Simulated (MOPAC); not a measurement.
# CI4 (tetraiodomethane): PM6-D3H4

What is the adiabatic ionisation energy of CI4 (tetraiodomethane) at PM6-D3H4? 

Program for the calculation: MOPAC 23.2.5.

4 further runs of the same task are left out: 4 set aside as unsound or not needed.

## 1. The system as given

CI4: 5 atoms, total charge 0, spin state singlet. As SMILES, `IC(I)(I)I`. All atoms were displaced at random from a relaxed shape. The run starts from this shape.

Bond lengths: I1–C2 2.154 Å, C2–I3 2.202 Å, C2–I4 2.177 Å, C2–I5 2.169 Å. Angles: I1–C2–I3 109.0°, I1–C2–I4 110.2°, I1–C2–I5 109.7°, I3–C2–I4 108.8°, I3–C2–I5 109.6°, I4–C2–I5 109.5°.

## 2. A geometry optimisation at PM6-D3H4

Contents of job.mop:

```
GNORM=0.05 GRADIENTS MULLIK CYCLES=300 DISP PM6-D3H4 AUX(PRECISION=6) THREADS=1
CI4 optimise
IC(I)(I)I
I     -1.008288    -0.058572     1.919240
C     -0.013199     0.003826     0.009850
I      1.681324    -1.402418     0.036298
I     -1.387927    -0.584274    -1.572076
I      0.714068     2.011576    -0.371531
```

Launch:

```bash
$ mopac job.mop
```

job.out (excerpt; [...] marks lines left out):

```text
MOPAC v23.2.5
PM6-D3H4 CALCULATION RESULTS
[...]
 *  GNORM      - EXIT WHEN GRADIENT NORM DROPS BELOW 0.050
[...]
           Empirical Formula: C I4  =     5 atoms
      MOLECULAR POINT GROUP   :   C1
[...]
 CYCLE:     1 TIME:   0.008 TIME LEFT:  2.00D  GRAD.:    28.179 HEAT:  82.97965
[...]
 CYCLE:    16 TIME:   0.000 TIME LEFT:  2.00D  GRAD.:     0.030 HEAT:  82.04454
[...]
     SCF FIELD WAS ACHIEVED
[...]
                              SUM =         82.04454 KCAL/MOL = FINAL HEAT OF FORMATION
          TOTAL ENERGY            =      -1115.99467 EV
          ELECTRONIC ENERGY       =      -2791.70826 EV
          CORE-CORE REPULSION     =       1675.71359 EV
          COSMO AREA              =        176.82 SQUARE ANGSTROMS
          COSMO VOLUME            =        191.78 CUBIC ANGSTROMS
          GRADIENT NORM           =          0.02955          =       0.01321 PER ATOM
          IONIZATION POTENTIAL    =          9.729454 EV
          HOMO LUMO ENERGIES (EV) =         -9.729 -2.319
          NO. OF FILLED LEVELS    =         16
          MOLECULAR WEIGHT        =        519.6290         POINT GROUP:  Td
[...]
                             CARTESIAN COORDINATES
   1    I       -1.003984871    -0.062006505     1.898882969
   2    C       -0.001247415    -0.007476016     0.003399329
   3    I        1.654977739    -1.370301528     0.031635362
   4    I       -1.369646297    -0.577854553    -1.546722944
   5    I        0.714153573     1.979951604    -0.369879865
           Empirical Formula: C I4  =     5 atoms
      MOLECULAR POINT GROUP   :   Td
[...]
              NET ATOMIC CHARGES AND DIPOLE CONTRIBUTIONS
  ATOM NO.   TYPE          CHARGE      No. of ELECS.   s-Pop       p-Pop       d-Pop
    1          I           0.034461        6.9655     1.97883     4.98125     0.00545
    2          C          -0.137910        4.1379     1.11744     3.02047
    3          I           0.034459        6.9655     1.97883     4.98126     0.00545
    4          I           0.034505        6.9655     1.97882     4.98122     0.00545
    5          I           0.034484        6.9655     1.97883     4.98124     0.00545
 DIPOLE           X         Y         Z       TOTAL
 POINT-CHG.    -0.000     0.000    -0.000     0.000
 HYBRID         0.000    -0.000     0.000     0.000
 SUM           -0.000    -0.000    -0.000     0.000
[...]
 * JOB ENDED NORMALLY *
[...]
```

It took 0.08 s on 1 thread of Intel Xeon 6975P-C (Granite Rapids), shared host.

Step by step:

```
step  energy from the first frame kept (eV)  largest force (eV/Å)
   0                                 0.0000                0.8291
   1                                -0.0338                0.3925
   2                                -0.0394                0.1441
   3                                -0.0396                0.1494
   4                                -0.0403                0.0321
   5                                -0.0404                0.0254
   6                                -0.0405                0.0184
   7                                -0.0405                0.0070
   8                                -0.0405                0.0058
   9                                -0.0405                0.0074
  10                                -0.0405                0.0055
  11                                -0.0405                0.0023
  12                                -0.0405                0.0019
  13                                -0.0406                0.0020
  14                                -0.0406                0.0016
  15                                -0.0406                0.0008
```

After the run. Bond lengths: I1–C2 2.145 Å, C2–I3 2.145 Å, C2–I4 2.145 Å, C2–I5 2.145 Å. Angles: I1–C2–I3 109.5°, I1–C2–I4 109.5°, I1–C2–I5 109.5°, I3–C2–I4 109.5°, I3–C2–I5 109.5°, I4–C2–I5 109.5°.

## 3. The doublet cation: a structure relaxation at PM6-D3H4

Contents of input.mop:

```
PM6-D3H4 DISP CHARGE=1 CYCLES=300 GNORM=0.05 AUX(PRECISION=9) THREADS=1
CI4 optimise

I     -1.003985 +1    -0.062007 +1     1.898883 +1
C     -0.001247 +1    -0.007476 +1     0.003399 +1
I      1.654978 +1    -1.370302 +1     0.031635 +1
I     -1.369646 +1    -0.577855 +1    -1.546723 +1
I      0.714154 +1     1.979952 +1    -0.369880 +1
```

Launch:

```bash
$ mopac input.mop
```

input.out (excerpt; [...] marks lines left out):

```text
MOPAC v23.2.5
PM6-D3H4 CALCULATION RESULTS
[...]
 *  GNORM      - EXIT WHEN GRADIENT NORM DROPS BELOW 0.050
[...]
           Empirical Formula: C I4  =     5 atoms
      MOLECULAR POINT GROUP   :   Td
[...]
 CYCLE:     1 TIME:   0.027 TIME LEFT:  2.00D  GRAD.:    32.681 HEAT:  299.5202
[...]
 CYCLE:    38 TIME:   0.004 TIME LEFT:  2.00D  GRAD.:     0.037 HEAT:  259.8921
[...]
     SCF FIELD WAS ACHIEVED
[...]
                              SUM =        259.89208 KCAL/MOL = FINAL HEAT OF FORMATION
          TOTAL ENERGY            =      -1108.27430 EV
          ELECTRONIC ENERGY       =      -2781.87671 EV
          CORE-CORE REPULSION     =       1673.60242 EV
          COSMO AREA              =        173.82 SQUARE ANGSTROMS
          COSMO VOLUME            =        182.49 CUBIC ANGSTROMS
          GRADIENT NORM           =          0.03698          =       0.01654 PER ATOM
          IONIZATION POTENTIAL    =         13.339471 EV
          ALPHA SOMO LUMO (EV)    =        -14.177 -6.464
          BETA  SOMO LUMO (EV)    =        -13.339 -7.179
          NO. OF ALPHA ELECTRONS  =         16
          NO. OF BETA  ELECTRONS  =         15
          MOLECULAR WEIGHT        =        519.6290         POINT GROUP:  C2v
[...]
              NET ATOMIC CHARGES AND DIPOLE CONTRIBUTIONS
  ATOM NO.   TYPE          CHARGE      No. of ELECS.   s-Pop       p-Pop       d-Pop
    1          I           0.364681        6.6353     1.93962     4.68677     0.00893
    2          C          -0.183469        4.1835     1.14870     3.03477
    3          I           0.172908        6.8271     1.93595     4.88426     0.00688
    4          I           0.364711        6.6353     1.93962     4.68674     0.00893
    5          I           0.281168        6.7188     1.96220     4.75034     0.00629
 DIPOLE           X         Y         Z       TOTAL
 POINT-CHG.    -0.017     0.040    -0.004     0.044
 HYBRID         0.005    -0.194     0.027     0.196
 SUM           -0.011    -0.153     0.023     0.156
[...]
                    (S**2)  =    1.904341
[...]
 * JOB ENDED NORMALLY *
[...]
```

It took 0.28 s on 1 thread of Intel Xeon 6975P-C (Granite Rapids), shared host.

Step by step:

```
step  energy from the first frame kept (eV)  largest force (eV/Å)
   0                                 0.0000                1.0973
   2                                -0.0896                0.4767
   4                                -0.2503                0.8031
   6                                -0.9408                0.7506
   8                                -1.1478                0.5918
  10                                -1.3374                0.7788
  12                                -1.4542                0.6958
  14                                -1.5876                0.4580
  16                                -1.6442                0.2965
  18                                -1.6879                0.3904
  20                                -1.7021                0.1427
  22                                -1.7106                0.0935
  24                                -1.7141                0.0691
  26                                -1.7164                0.0740
  28                                -1.7173                0.0260
  30                                -1.7180                0.0507
  32                                -1.7184                0.0180
  34                                -1.7184                0.0066
  36                                -1.7184                0.0022
  37                                -1.7184                0.0008
```

After the run. Bond lengths: I1–C2 2.100 Å, I1–I3 2.635 Å, C2–I4 2.100 Å, I3–I4 2.635 Å, C2–I5 1.990 Å. Angles: I1–C2–I4 108.5°, I1–C2–I5 125.8°, I4–C2–I5 125.8°, C2–I1–I3 85.5°, I1–I3–I4 80.6°, C2–I4–I3 85.5°.

## 4. Results

Level: PM6-D3H4.

| quantity | value |
| --- | --- |
| run 1, PM6-D3H4: total energy at the end | -41.01205 Eh |
| run 1, PM6-D3H4: dipole moment | 0.00 D |
| run 1, PM6-D3H4: HOMO energy | -9.73 eV |
| run 1, PM6-D3H4: LUMO energy | -2.32 eV |
| run 1, PM6-D3H4: HOMO–LUMO gap | 7.41 eV |
| run 1, PM6-D3H4: dispersion energy | -0.06 kJ/mol |
| run 1, PM6-D3H4: heat of formation | 82.0 kcal/mol |
| doublet cation: total energy at the end | -40.72833 Eh |
| doublet cation: HOMO energy (over α and β) | -13.34 eV |
| doublet cation: LUMO energy (over α and β) | -7.18 eV |
| doublet cation: dispersion energy | -0.85 kJ/mol |
| doublet cation: heat of formation | 259.9 kcal/mol |
| doublet cation: ⟨S²⟩ | 1.904 |
| adiabatic ionisation energy (to the doublet cation, no zero-point term) | 7.712 eV |

The adiabatic ionisation energy (to the doublet cation, no zero-point term) is 7.71 eV (744 kJ/mol). The second species lost a bond as it relaxed, so this leads to another structure. The optimisation (run 1, PM6-D3H4) took 15 steps and changed the energy by -0.041 eV. Mulliken charges (run 1, PM6-D3H4) run from -0.56 on C2 to +0.14 on I4. ⟨S²⟩ (doublet cation) is 1.90 where a pure doublet has 0.75: the reference is spin-contaminated. The optimisation (doublet cation) took 37 steps and changed the energy by -1.718 eV. Bonds broke or formed on the way.
